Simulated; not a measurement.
The system is GdO.

```
Gd O
1.0
     3.11330    0.00000    0.00000
    -1.55665    2.69620    0.00000
     0.00000    0.00000    3.03843
Gd O
1 1
Direct
  0.00000 0.00000 0.00000
  0.66667 0.33333 0.50000
```

The cell comes from a database or a generator and needn't be the stable form of this composition.

| Property | Result |
| --- | --- |
| Program | unnamed code |
| Task | relaxation of cell and atoms |
| Functional | HSE03 |
| Potentials or basis | built-in PAW |
| Cutoff | 420 eV (not typed: the program's choice for these potentials) |
| k mesh | 5 × 5 × 5 |
| Occupations | fermi-dirac, width 0.05 eV |
| Spin | collinear spin, ferromagnetic start |
| Starting moments | [7.0, 0.0] μB |

At the start: volume 12.75 Å³/atom.

Task: How do energy, volume and symmetry change on relaxing?

Result: It ends after 10 steps and the volume is 15.29 Å³/atom (+19.9 %); space group P-6m2 (No. 187, to 0.05 Å); moment 7.98 μB per cell.

The path:
| step | energy change (eV) | largest force (eV/Å) | volume (Å³) |
| --- | --- | --- | --- |
| 1 | 0.0000 | 0.0000 | 25.50 |
| 2 | -0.3935 | 0.0000 | 29.13 |
| 3 | -0.4071 | 0.0000 | 30.12 |
| 4 | -0.4109 | 0.0000 | 30.36 |
| 5 | -0.4121 | 0.0000 | 30.21 |
| 6 | -0.4121 | 0.0000 | 30.22 |
| 7 | -0.4418 | 0.0000 | 30.22 |
| 8 | -0.4429 | 0.0000 | 30.53 |
| 9 | -0.4428 | 0.0000 | 30.57 |
| 10 | -0.4435 | 0.0000 | 30.57 |

Final structure:
```cif
data_structure
_symmetry_space_group_name_H-M 'P 1'
_symmetry_Int_Tables_number 1
_cell_length_a 3.3175
_cell_length_b 3.3175
_cell_length_c 3.2078
_cell_angle_alpha 90.000
_cell_angle_beta 90.000
_cell_angle_gamma 120.000
_cell_volume 30.57
loop_
_atom_site_label
_atom_site_type_symbol
_atom_site_fract_x
_atom_site_fract_y
_atom_site_fract_z
_atom_site_occupancy
Gd1 Gd 0.00000 0.00000 0.00000 1
O1 O 0.66667 0.33333 0.50000 1
```

Caveat: the k mesh is coarse (spacing up to 0.47 Å⁻¹), so the values aren't converged, least of all with exact exchange; the magnetic or orbital state may not be the lowest; the electronic state changed during the relaxation; the volume moved by over 15 %; the plane-wave basis is chosen anew once the cell has moved, so the energies of steps on either side of that aren't comparable; the pressure holds a Pulay correction of +0.3 GPa for the finite cutoff; a cell with one magnetic atom can't hold antiferromagnetic order, which such compounds often take; the PAW data sets come from PBE, with cores solved anew for the run's functional, which leaves a small shift of forces and pressure.

Time and hardware: a run of the HSE03 cell relaxation behind this (2 atoms in its input) needed 4.2 min (wall time) on 2 threads of Arm Neoverse V2, with a peak memory of 0.81 GiB. Command: `dft run input.yaml --threads 2 --pin off --max-ram 5632MiB --backend cpu --events-out ev --progress --plain --runs-dir out`. The host was shared, so the time is rough. The program was a development build.
